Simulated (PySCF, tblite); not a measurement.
# C₄H₄BrF₃Si: geometry, infrared bands and NMR shifts

What infrared bands and NMR shifts should C₄H₄BrF₃Si (`FC(F)(F)C1([SiH2]Br)C=C1`) show?

The runs use tblite 0.8.0 and PySCF 2.14.0, with density-fitted response routines of our own; the level of theory stands in each step. All values are computed, except where a source is named. Atoms count from 0, in the outputs and in this text.

## Step 1: The molecule as given

13 atoms, charge 0, multiplicity 1; geometry from: force field or distance geometry start.

Bonds of the start (Å): F0–C1 1.40, C1–F2 1.37, C1–F3 1.38, C1–C4 1.50, C4–Si5 1.85, Si5–Br6 2.24, C4–C7 1.48, C7–C8 1.33, C8–C4 1.49, Si5–H9 1.47, Si5–H10 1.49, C7–H11 1.10, C8–H12 1.10.

## Step 2: Optimising the geometry with GFN2-xTB

Job settings and geometry (Å):

```
{"job": {"kind": "relax", "xc": "GFN2-xTB", "basis": "xTB"}, "charge": 0, "multiplicity": 1}
F     -0.580000     1.390600     1.599200
C     -1.061400     1.084800     0.325400
F     -0.865300     2.104300    -0.571000
F     -2.382300     0.691300     0.384100
C     -0.204800    -0.058100    -0.138300
Si     1.601400     0.296500    -0.265700
Br     2.714400    -1.233700     0.926200
C     -0.782400    -1.196200    -0.878600
C     -0.581100    -1.386800     0.420400
H      1.999000     0.291300    -1.677100
H      1.910200     1.615900     0.342700
H     -1.144700    -1.613800    -1.831600
H     -0.627400    -1.985700     1.346600
```

Run with:

```
OMP_NUM_THREADS=1 python probes_run.py task.json out
```

The driver reads the jobs from task.json and runs them one after another.

Log:

```text
step      E/eV     max force
  0    -831.66496    2.065
  1    -831.95880    1.423
  2    -832.15690    0.891
  3    -832.18801    0.789
  4    -832.20685    1.036
  5    -832.22087    0.257
  6    -832.22698    0.298
  7    -832.23509    0.262
  8    -832.23882    0.193
  9    -832.24300    0.189
 10    -832.24697    0.279
 11    -832.25106    0.240
 12    -832.25396    0.162
 13    -832.25572    0.133
 14    -832.25704    0.114
 15    -832.25851    0.125
 16    -832.26016    0.110
 17    -832.26170    0.129
 18    -832.26287    0.094
 19    -832.26375    0.075
 20    -832.26452    0.082
 21    -832.26528    0.079
 22    -832.26587    0.059
 23    -832.26624    0.054
 24    -832.26650    0.062
 25    -832.26678    0.061
 26    -832.26711    0.049
 27    -832.26743    0.044
 28    -832.26767    0.039
 29    -832.26785    0.035
 30    -832.26799    0.033
 31    -832.26811    0.028
 32    -832.26822    0.028
 33    -832.26835    0.042
 34    -832.26856    0.065
 35    -832.26894    0.083
 36    -832.26948    0.078
 37    -832.27003    0.064
 38    -832.27046    0.063
 39    -832.27086    0.061
 40    -832.27146    0.081
 41    -832.27239    0.101
 42    -832.27357    0.093
 43    -832.27475    0.089
 44    -832.27578    0.082
 45    -832.27677    0.082
 46    -832.27821    0.104
 47    -832.27971    0.131
 48    -832.28043    0.229
 49    -832.28266    0.150
 50    -832.28414    0.075
 51    -832.28561    0.051
 52    -832.28698    0.068
 53    -832.28753    0.058
 54    -832.28810    0.055
 55    -832.28874    0.056
 56    -832.28946    0.071
 57    -832.29055    0.111
 58    -832.29205    0.146
 59    -832.29387    0.146
 60    -832.29547    0.125
 61    -832.29589    0.135
 62    -832.29775    0.095
 63    -832.29865    0.061
 64    -832.29953    0.064
 65    -832.30026    0.062
 66    -832.30083    0.076
 67    -832.30147    0.040
 68    -832.30190    0.034
 69    -832.30210    0.040
 70    -832.30221    0.033
 71    -832.30234    0.043
 72    -832.30253    0.034
 73    -832.30282    0.041
 74    -832.30298    0.041
 75    -832.30314    0.035
 76    -832.30323    0.023
 77    -832.30330    0.022
 78    -832.30337    0.028
 79    -832.30345    0.032
 80    -832.30353    0.025
 81    -832.30360    0.015
 82    -832.30364    0.013
 83    -832.30368    0.013
 84    -832.30370    0.013
 85    -832.30372    0.011
 86    -832.30374    0.009
```

Relaxation path: (not every step is listed)

```
step  energy from step 0 (eV)  largest force (eV/Å)
   0                   0.0000                2.0648
   1                  -0.2938                1.4227
   2                  -0.4919                0.8913
   3                  -0.5231                0.7894
   4                  -0.5419                1.0365
   5                  -0.5559                0.2570
   6                  -0.5620                0.2980
   7                  -0.5701                0.2620
   8                  -0.5739                0.1932
  15                  -0.5936                0.1254
  22                  -0.6009                0.0590
  29                  -0.6029                0.0355
  36                  -0.6045                0.0777
  43                  -0.6098                0.0895
  50                  -0.6192                0.0753
  57                  -0.6256                0.1107
  64                  -0.6346                0.0643
  71                  -0.6374                0.0433
  78                  -0.6384                0.0284
  81                  -0.6386                0.0152
  82                  -0.6387                0.0135
  83                  -0.6387                0.0131
  84                  -0.6387                0.0130
  85                  -0.6388                0.0110
  86                  -0.6388                0.0086
```

Close pairs (by a distance rule), those that changed most:

```
   bond  before (Å)  after (Å)  change (Å)
  F0–C1       1.396      1.350      -0.045
 C8–H12       1.104      1.061      -0.043
 C4–Si5       1.845      1.888      +0.043
 C7–H11       1.102      1.060      -0.041
  C1–F3       1.380      1.339      -0.040
  C4–C7       1.475      1.513      +0.037
  C7–C8       1.328      1.293      -0.035
Si5–H10       1.485      1.453      -0.033
```

The end geometry stands in the next job.

## Step 3: Harmonic vibrations with GFN2-xTB

Job settings and geometry (Å):

```
{"job": {"kind": "ir", "xc": "GFN2-xTB", "basis": "xTB"}, "charge": 0, "multiplicity": 1}
F     -0.774656     1.819926     1.197027
C     -1.064854     1.065678     0.115280
F     -0.929582     1.894880    -0.942038
F     -2.367448     0.764965     0.199055
C     -0.161917    -0.127259     0.006926
Si     1.647862     0.394939    -0.117414
Br     2.743211    -1.524358    -0.230983
C     -0.732006    -1.370824    -0.639016
C     -0.631241    -1.414577     0.649618
H      1.909334     1.108916    -1.355365
H      2.088559     1.070962     1.090362
H     -0.989904    -1.787196    -1.579501
H     -0.741748    -1.895566     1.588320
```

Log:

```text
mode    cm-1     km/mol
  1      18.0      7.81
  2      27.7      4.94
  3      84.6     11.40
  4     125.0      2.80
  5     168.3      0.27
  6     238.9      5.52
  7     250.5      0.25
  8     345.8     22.53
  9     397.1     13.02
 10     433.0      7.28
 11     462.6     43.63
 12     484.4     65.00
 13     508.2      2.05
 14     546.9     26.14
 15     584.8      1.96
 16     649.7     48.80
 17     669.7      0.24
 18     720.6    335.13
 19     743.2    131.74
 20     756.4    224.92
 21     875.4      3.70
 22     914.2      6.28
 23     921.9      7.10
 24     947.9      2.57
 25    1025.4    294.16
 26    1060.6    250.40
 27    1185.0    246.34
 28    1232.8     67.48
 29    1778.8      0.84
 30    2364.7    278.60
 31    2375.3    131.89
 32    3246.3      2.71
 33    3274.7      0.33
```

The strongest bands and the atoms that carry them (share of the mass-weighted mode):

```
cm⁻¹  km/mol                      atoms
 721   335.1          H9 39 %, H10 38 %
 743   131.7         H12 38 %, H11 37 %
 756   224.9          H9 47 %, H10 47 %
1025   294.2  C1 75 %, F2 11 %, F0 11 %
1061   250.4                    C1 74 %
1185   246.3           C1 58 %, C4 29 %
2365   278.6          H9 58 %, H10 38 %
2375   131.9          H10 59 %, H9 39 %
```

## Step 4: Nuclear shieldings: PBE0/pcSseg-1

Settings changed since step 3:

```diff
@@ -1,2 +1,2 @@
-{"job": {"kind": "ir", "xc": "GFN2-xTB", "basis": "xTB"}, "charge": 0, "multiplicity": 1}
+{"job": {"kind": "nmr", "xc": "PBE0", "basis": "pcSseg-1"}, "charge": 0, "multiplicity": 1}
 F     -0.774656     1.819926     1.197027
```

Method: GIAO PBE0/pcSseg-1 NMR shielding, non-relativistic, gas phase.

Log:

```text
coarse grid: 60256 points
cycle   1  E = -3316.6299070081  dE =  2.984e-01  |g| = 1.096e+00  |ddm| = 3.525e+00
cycle   2  E = -3316.5146659051  dE =  1.152e-01  |g| = 1.308e+00  |ddm| = 1.215e+00
cycle   3  E = -3316.7629147209  dE = -2.482e-01  |g| = 1.986e-01  |ddm| = 8.256e-01
cycle   4  E = -3316.7680049912  dE = -5.090e-03  |g| = 5.931e-02  |ddm| = 1.655e-01
cycle   5  E = -3316.7686096612  dE = -6.047e-04  |g| = 1.470e-02  |ddm| = 6.233e-02
cycle   6  E = -3316.7686588348  dE = -4.917e-05  |g| = 2.662e-03  |ddm| = 1.681e-02
cycle   7  E = -3316.7686603222  dE = -1.487e-06  |g| = 9.012e-04  |ddm| = 4.272e-03
final grid: 126136 points
cycle   8  E = -3316.7686793393  dE =  7.052e-08  |g| = 1.208e-03  |ddm| = 2.993e-03
cycle   9  E = -3316.7686790772  dE =  2.622e-07  |g| = 1.695e-03  |ddm| = 2.963e-03
cycle  10  E = -3316.7686796509  dE = -5.738e-07  |g| = 1.369e-04  |ddm| = 1.675e-03
cycle  11  E = -3316.7686796547  dE = -3.780e-09  |g| = 1.966e-05  |ddm| = 1.172e-04
cycle  12  E = -3316.7686796548  dE = -7.822e-11  |g| = 7.042e-06  |ddm| = 2.139e-05
converged SCF energy = -3316.7686796548

GIAO shielding tensors (ppm)
atom      isotropic    diamagn.    paramagn.     s11        s22        s33       span
  0 F      245.816     473.785    -227.969    148.988    248.505    339.954    190.966
  1 C       50.094     241.142    -191.049     43.736     44.139     62.406     18.671
  2 F      245.511     473.812    -228.301    148.392    248.198    339.944    191.552
  3 F      251.298     472.312    -221.013    158.975    277.125    317.795    158.821
  4 C      166.657     248.983     -82.326    114.543    126.283    259.144    144.601
  5 Si     362.805     877.092    -514.287    313.435    365.378    409.603     96.168
  6 Br    2776.302    3124.565    -348.264   2702.069   2759.071   2867.765    165.695
  7 C       71.634     253.461    -181.827    -68.719    106.039    177.583    246.302
  8 C       71.357     253.438    -182.081    -69.012    105.460    177.623    246.635
  9 H       26.225      27.447      -1.222     21.161     25.710     31.804     10.643
 10 H       26.214      27.444      -1.230     21.164     25.727     31.751     10.587
 11 H       24.668      32.163      -7.495     22.056     24.964     26.983      4.927
 12 H       24.644      32.157      -7.512     22.013     24.999     26.921      4.908
```

Run time: 71 s. Hardware: 1 thread of Arm Neoverse N1, shared host; peak memory 0.91 GiB.

The references, computed at this level on geometries of the same kind, shield at (ppm): 1H TMS 31.72, 13C TMS 186.9, 29Si TMS 349.2, 19F CFCl3 170.9, 79Br HBr 2622. Their shielding less the atom's gives the shift. The references are single molecules in the gas phase, so shifts against H2O, NH3, PH3, H3PO4 or CFCl3 are not on the usual liquid scales and can be off by tens of ppm. Atoms listed in one row are averaged.

```
     atoms                            environment  σ (ppm)  δ (ppm)  δ scaled to CDCl3
        C1                             CF3 carbon     50.1    136.8              131.6
    C7, C8                              alkene CH     71.5    115.4              110.7
        C4             three-membered-ring carbon    166.7     20.3               17.9
  H11, H12               hydrogen on an alkene CH    24.66     7.06               6.76
   H9, H10  hydrogen on a silicon bonded to C, Br    26.22     5.50                  –
F0, F2, F3                fluorine of a CF3 group    247.5    -76.6                  –
       Si5           silicon bonded to C, Br, 2 H    362.8    -13.6                  –
       Br6                   bromine bonded to Si     2776     -154                  –
```

The scaled column applies a straight-line fit of computed shieldings to shifts measured in CDCl3, with any fitted terms for Cl, Br or S neighbours, and one for carbons that bear F (root-mean-square error 0.16 ppm for H, 1.9 ppm for C).

The run also stored atomic charges by several schemes (e):

```
     atoms  Mulliken    IAO  Hirshfeld  ESP fit
F0, F2, F3     -0.27  -0.29      -0.10    -0.21
        C1      0.90   0.79       0.24     0.65
        C4     -0.67  -0.32      -0.13    -0.09
       Si5      0.80   0.71       0.30     0.10
       Br6     -0.37  -0.27      -0.12    -0.13
    C7, C8      0.03  -0.12      -0.03    -0.20
```

Mayer bond orders: F0–C1 0.98, C1–F2 0.98, C1–F3 1.02, C1–C4 0.94, C4–Si5 0.79, Si5–Br6 0.94, C4–C7 0.95, C7–C8 1.67, C8–C4 0.95.

Ring of atoms C4, C7, C8: NICS(0) -32.4, NICS(1) -7.9, NICS(1)zz -21.5 ppm (means of both faces).

The two faces differ (NICS(1)zz -25.2 and -17.9 ppm).

In rings of three or four atoms NICS is ruled by the nearby σ bonds, so it says little on aromaticity.

## Step 5: Outcome

| quantity | value |
| --- | --- |
| strongest single infrared mode (GFN2-xTB) | 721 cm⁻¹, 335 km/mol |
| zero-point energy (GFN2-xTB) | 42.1 kcal/mol |
| 13C shifts against TMS (PBE0/pcSseg-1, means over atoms taken as alike) | 136.8, 115.4, 20.3 ppm |
| 1H shifts against TMS (PBE0/pcSseg-1, means over atoms taken as alike) | 7.06, 5.50 ppm |
| 19F shifts against CFCl3 (PBE0/pcSseg-1, means over atoms taken as alike) | -76.6 ppm |
| 29Si shifts against TMS (PBE0/pcSseg-1) | -13.6 ppm |
| 79Br shifts against HBr (PBE0/pcSseg-1) | -154 ppm |

Over 86 steps the energy fell by 0.639 eV; of the close pairs, F0–C1 changed most, 1.396 to 1.350 Å. All 33 modes are real, so the xTB geometry is a minimum. The strongest single mode, at 721 cm⁻¹, moves mainly H9 and H10. GFN2-xTB is a fitted tight-binding method: band positions and strengths are rough. Its intensities can rank the bands wrongly. The most deshielded hydrogen is H11, H12 (mean) (hydrogen on an alkene CH), at 7.06 ppm: olefinic region. At PBE0/pcSseg-1: The largest span, 246 ppm, is at C7, C8, where the paramagnetic term is -182 ppm. Spin-orbit coupling is left out, which matters for shieldings and couplings at and beside the heavy atoms.
